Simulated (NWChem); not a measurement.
|  | SMILES | formula | geometry optimised at |
|---|---|---|---|
| A | [CH3][Cd][SeH] | CH4CdSe | PBE0/def2-SVP |
| B | [OH][Al]([F])[CH3] | CH4AlFO | PBE0/def2-SVP |
| C | [NH3]->[Ag][Cl] | AgNH3Cl | PBE0/def2-SVP |
| D | C=CCN | C3H7N | B3LYP/6-31G* (spherical d) |

Q: Rank by dipole moment, lowest first, as NWChem gives it at r2SCAN0/def2-SVP; def2 core potentials past Kr. Flexible species stand in one conformer each, which need not be the lowest.

A: B (0.66 D), D (1.35 D), A (2.14 D), C (9.59 D)
